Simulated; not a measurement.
Working through a rigid torsion scan of C₃H₇B, SMILES C=CBC

With the program, Python API.

At the Python prompt:
```pycon
>>> import dft as az
>>> from ase import Atoms
>>> config = {
...     'basis_set': 'def2-SVP',
...     'functional': 'r2SCAN',
...     'dispersion': 'd4',
...     'force_tol': 0.02,
... }
>>> atoms = Atoms(['C', 'C', 'B', 'C', 'H', 'H', 'H', 'H', 'H', 'H', 'H'], positions=[
...     (-1.7877, 0.3645, 0.9961),
...     (-0.9749, -0.1198, 0.114),
...     (0.5211, 0.2476, 0.1426),
...     (1.6304, -0.3872, -0.896),
...     (-2.8842, 0.1332, 0.9147),
...     (-1.5136, 1.1239, 1.75),
...     (-1.2996, -0.81, -0.6355),
...     (1.0034, 1.0179, 0.962),
...     (1.2504, -0.1037, -1.879),
...     (2.5857, -0.0213, -0.6815),
...     (1.5344, -1.5021, -0.7669),
... ])
>>> # start the scan from a relaxed geometry
>>> first = (
...     az.Crystal.molecule_from_ase(atoms).calculation()
...     .basis(gaussian=config['basis_set'])
...     .functional(config['functional'], dispersion=config['dispersion'])
...     .relax(force_tolerance=config['force_tol'], max_steps=80)
... )
>>> atoms.positions = first.run().report['positions_ang']
>>> start = atoms.get_dihedral(3, 2, 1, 0)
>>> energies = {}
>>> for turn in range(0, 360, 40):
...     turned = atoms.copy()
...     turned.set_dihedral(3, 2, 1, 0, start + turn, indices=[0, 1, 4, 5, 6])
...     model = az.Crystal.molecule_from_ase(turned).calculation()
...     model = model.basis(gaussian=config['basis_set'])
...     model = model.functional(config['functional'], dispersion=config['dispersion'])
...     energies[round((start + turn) % 360)] = model.run().report['free_energy_ev']
...
>>> floor = min(energies.values())
>>> print('dihedral C3-B2-C1-C0 (deg)   E - E(min) (kcal/mol)')
dihedral C3-B2-C1-C0 (deg)   E - E(min) (kcal/mol)
>>> for angle, e in sorted(energies.items()):
...     print(f'{angle:8d} {23.060548 * (e - floor):14.3f}  ' + '#' * int(30 * (e - floor) / max(max(energies.values()) - floor, 1e-9)))
...
      19          2.059  #########
      59          4.330  ####################
      99          6.408  ##############################
     139          2.939  #############
     179          0.000
     219          2.807  #############
     259          6.395  #############################
     299          4.427  ####################
     339          2.060  #########
```

The scan is rigid and the energies are electronic, in a modest basis. With rigid groups the curve can differ much from the relaxed path, the start wasn't checked as a minimum of this torsion, and equivalent turns needn't return to the same energy. Timing: 38 s on 1 thread of Intel(R) Xeon(R) Processor @ 2.30GHz, with other jobs on the host, peak memory 0.25 GiB.
